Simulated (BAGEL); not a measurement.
**B3LYP/6-31G(d) (density fitting with qzvpp-jkfit, spherical functions) run of CH3BF2S (methylthiodifluoroborane)**

What is the energy change on altering one bond length of CH3BF2S (methylthiodifluoroborane) at B3LYP/6-31G* (density fitting with qzvpp-jkfit, spherical functions)? 

Program for the calculation: BAGEL 1.2.2.

1 further run of the same task is left out (set aside as unsound or not needed). Runs told in other sessions of the task aren't counted.

### 1 Starting point

CH3BF2S has 8 atoms, charge 0, and is taken as a singlet. SMILES: `CSB(F)F`. Geometry: relaxed at PBE0-D4/def2-TZVP.

Bond lengths: C1–S2 1.812 Å, S2–B3 1.791 Å, B3–F4 1.320 Å, B3–F5 1.323 Å, C1–H6 1.088 Å, C1–H7 1.089 Å, C1–H8 1.088 Å. Angles: C1–S2–B3 101.2°, S2–B3–F4 119.6°, S2–B3–F5 122.5°, F4–B3–F5 117.9°, S2–C1–H6 110.8°, S2–C1–H7 106.5°, S2–C1–H8 110.8°, H6–C1–H7 109.3°, H6–C1–H8 110.0°, H7–C1–H8 109.3°.

### 2 A single-point energy at B3LYP/6-31G(d) (density fitting with qzvpp-jkfit, spherical functions)

input.json reads:

```json
{ "bagel": [

{
  "title": "molecule",
  "basis": "6-31gs.json",
  "df_basis": "qzvpp-jkfit",
  "angstrom": true,
  "geometry": [
    { "atom": "C", "xyz": [   -0.803300,    0.136900,    0.921900 ] },
    { "atom": "S", "xyz": [    0.719300,   -0.779600,    0.569900 ] },
    { "atom": "B", "xyz": [    1.068100,   -0.245300,   -1.103500 ] },
    { "atom": "F", "xyz": [    2.133800,   -0.711800,   -1.727700 ] },
    { "atom": "F", "xyz": [    0.295400,    0.609600,   -1.753200 ] },
    { "atom": "H", "xyz": [   -0.637500,    1.209000,    0.840300 ] },
    { "atom": "H", "xyz": [   -1.080700,   -0.107300,    1.946100 ] },
    { "atom": "H", "xyz": [   -1.603000,   -0.168600,    0.250500 ] }
  ]
},
{ "title": "ks", "xc_func": "b3lyp" },
{ "title": "print", "file": "orbitals.molden", "orbitals": true }

]}
```

The basis set 6-31G* is read from a file made from the Basis Set Exchange's data (not shown).

Run with:

```bash
BAGEL_NUM_THREADS=1 BAGEL input.json > input.out
```

Log:

```text
* using 1 threads per process

  ===============================================================
  ===============================================================

  *** Geometry ***

  { "atom" : "C", "xyz" : [     -1.518017,      0.258704,      1.742139 ] },
  { "atom" : "S", "xyz" : [      1.359280,     -1.473230,      1.076955 ] },
  { "atom" : "B", "xyz" : [      2.018416,     -0.463550,     -2.085313 ] },
  { "atom" : "F", "xyz" : [      4.032298,     -1.345107,     -3.264880 ] },
  { "atom" : "F", "xyz" : [      0.558225,      1.151977,     -3.313068 ] },
  { "atom" : "H", "xyz" : [     -1.204700,      2.284679,      1.587937 ] },
  { "atom" : "H", "xyz" : [     -2.042227,     -0.202768,      3.677596 ] },
  { "atom" : "H", "xyz" : [     -3.029231,     -0.318608,      0.473376 ] },

  Number of auxiliary basis functions:      486

  Since a DF basis is specified, we compute 2- and 3-index integrals:
    o Being stored without compression. Storage requirement is 0.025 GB

  Number of basis functions:       80
  Number of electrons      :       48

    * METHOD: MOLECULE                             0.20

  *** Kohn-Sham DFT ***

    * Removing 15015 points whose weight is below 1.00e-10
    * Grid points: 104233

  === Nuclear Repulsion ===
   215.6601556498

       - DIIS with orbital gradients will be used.

  === KS iteration (b3lyp / 6-31gs.json) ===
      0       -625.97640012          0.12391598           0.27
      1       -525.27654819          0.18771363           0.26
      2       -540.56368157          0.20671718           0.25
      3       -642.56308208          0.10536400           0.25
      4       -655.23389036          0.07727373           0.25
      5       -661.71999966          0.04637125           0.25
      6       -662.69761256          0.01348560           0.25
      7       -662.75471086          0.00713973           0.25
      8       -662.77635874          0.00161049           0.25
      9       -662.77734193          0.00055633           0.25
     10       -662.77748414          0.00016630           0.25
     11       -662.77749384          0.00006434           0.25
     12       -662.77749599          0.00000594           0.25
     13       -662.77749600          0.00000186           0.25
     14       -662.77749600          0.00000037           0.25
     15       -662.77749600          0.00000016           0.25
     16       -662.77749600          0.00000004           0.25
     17       -662.77749600          0.00000002           0.25
     18       -662.77749600          0.00000000           0.25
    * SCF iteration converged.

    * Permanent dipole moment:
           (    0.626856,    -0.288432,    -0.334860) a.u.

    * METHOD: KS                                   5.19

    * METHOD: PRINT                                0.01

  ===============================================================
```

It took 5.7 s on 1 thread of Arm Neoverse V2, shared host; peak memory 0.41 GiB.

### 3 The distorted shape at the same level

job.json reads:

```json
{ "bagel": [

{
  "title": "molecule",
  "basis": "6-31gs.json",
  "df_basis": "qzvpp-jkfit",
  "angstrom": true,
  "geometry": [
    { "atom": "C", "xyz": [      -2.082164,       0.696711,       1.670954 ] },
    { "atom": "S", "xyz": [      -0.559564,      -0.219789,       1.318954 ] },
    { "atom": "B", "xyz": [      -0.210764,       0.314511,      -0.354446 ] },
    { "atom": "F", "xyz": [       2.133800,      -0.711800,      -1.727700 ] },
    { "atom": "F", "xyz": [      -0.983464,       1.169411,      -1.004146 ] },
    { "atom": "H", "xyz": [      -1.916364,       1.768811,       1.589354 ] },
    { "atom": "H", "xyz": [      -2.359564,       0.452511,       2.695154 ] },
    { "atom": "H", "xyz": [      -2.881864,       0.391211,       0.999554 ] }
  ]
},

{
  "title": "ks",
  "xc_func": "b3lyp"
},

{
  "title": "print",
  "file": "orbitals.molden",
  "orbitals": true
}

]}
```

The basis set 6-31G* is read from a file made from the Basis Set Exchange's data (not shown).

Run with:

```bash
BAGEL_NUM_THREADS=1 BAGEL job.json > job.out
```

Log:

```text
* using 1 threads per process

  ===============================================================
  ===============================================================

  *** Geometry ***

  { "atom" : "C", "xyz" : [     -3.934720,      1.316593,      3.157645 ] },
  { "atom" : "S", "xyz" : [     -1.057423,     -0.415341,      2.492462 ] },
  { "atom" : "B", "xyz" : [     -0.398286,      0.594340,     -0.669806 ] },
  { "atom" : "F", "xyz" : [      4.032298,     -1.345107,     -3.264880 ] },
  { "atom" : "F", "xyz" : [     -1.858478,      2.209867,     -1.897561 ] },
  { "atom" : "H", "xyz" : [     -3.621403,      3.342568,      3.003444 ] },
  { "atom" : "H", "xyz" : [     -4.458930,      0.855122,      5.093103 ] },
  { "atom" : "H", "xyz" : [     -5.445934,      0.739282,      1.888883 ] },

  Number of auxiliary basis functions:      486

  Since a DF basis is specified, we compute 2- and 3-index integrals:
    o Being stored without compression. Storage requirement is 0.025 GB

  Number of basis functions:       80
  Number of electrons      :       48

    * METHOD: MOLECULE                             0.19

  *** Kohn-Sham DFT ***

    * Removing 13716 points whose weight is below 1.00e-10
    * Grid points: 105532

  === Nuclear Repulsion ===
   186.0253439584

       - DIIS with orbital gradients will be used.

  === KS iteration (b3lyp / 6-31gs.json) ===
      0       -601.90132201          0.13329432           0.27
      1       -423.40410113          0.15663914           0.26
      2       -585.38827082          0.11079776           0.26
      3       -632.51295200          0.14549543           0.26
      4       -648.77160442          0.10701374           0.26
      5       -648.30491006          0.12017479           0.25
      6       -651.46719840          0.10553330           0.26
      7       -634.44661252          0.13890221           0.26
      8       -601.80397175          0.14162609           0.26
      9       -657.92919400          0.06825346           0.26
[... 26 lines of this table left out ...]
     36       -662.52898773          0.00000001           0.26
     37       -662.52898773          0.00000002           0.26
     38       -662.52898773          0.00000001           0.26
     39       -662.52898773          0.00000001           0.26
    * SCF iteration converged.

    * Permanent dipole moment:
           (    2.511705,    -0.985227,    -1.713720) a.u.

    * METHOD: KS                                  10.86

    * METHOD: PRINT                                0.01

  ===============================================================
```

Wall time 11 s (1 thread of Arm Neoverse V2, shared host); peak memory 0.42 GiB.

### 4 Summary of results

At B3LYP/6-31G* (density fitting with qzvpp-jkfit, spherical functions):

```
                                                         quantity          value
                                        first shape: total energy  -662.77750 Eh
                                       first shape: dipole moment         1.95 D
                                         first shape: HOMO energy       -7.27 eV
                                         first shape: LUMO energy        0.52 eV
                                       first shape: HOMO–LUMO gap        7.79 eV
                                    distorted shape: total energy  -662.52899 Eh
                                   distorted shape: dipole moment         8.12 D
                                     distorted shape: HOMO energy       -6.75 eV
                                     distorted shape: LUMO energy       -4.17 eV
                                   distorted shape: HOMO–LUMO gap        2.58 eV
energy change with the B3–F4 bond stretched from 1.320 to 2.905 Å       6.762 eV
```

**Reading.** With the B3–F4 bond stretched from 1.320 to 2.905 Å the energy rises by 6.76 eV (652 kJ/mol). The first shape isn't relaxed at this level, so the change isn't measured from a minimum. A restricted reference can't describe the breaking bond well at this length.
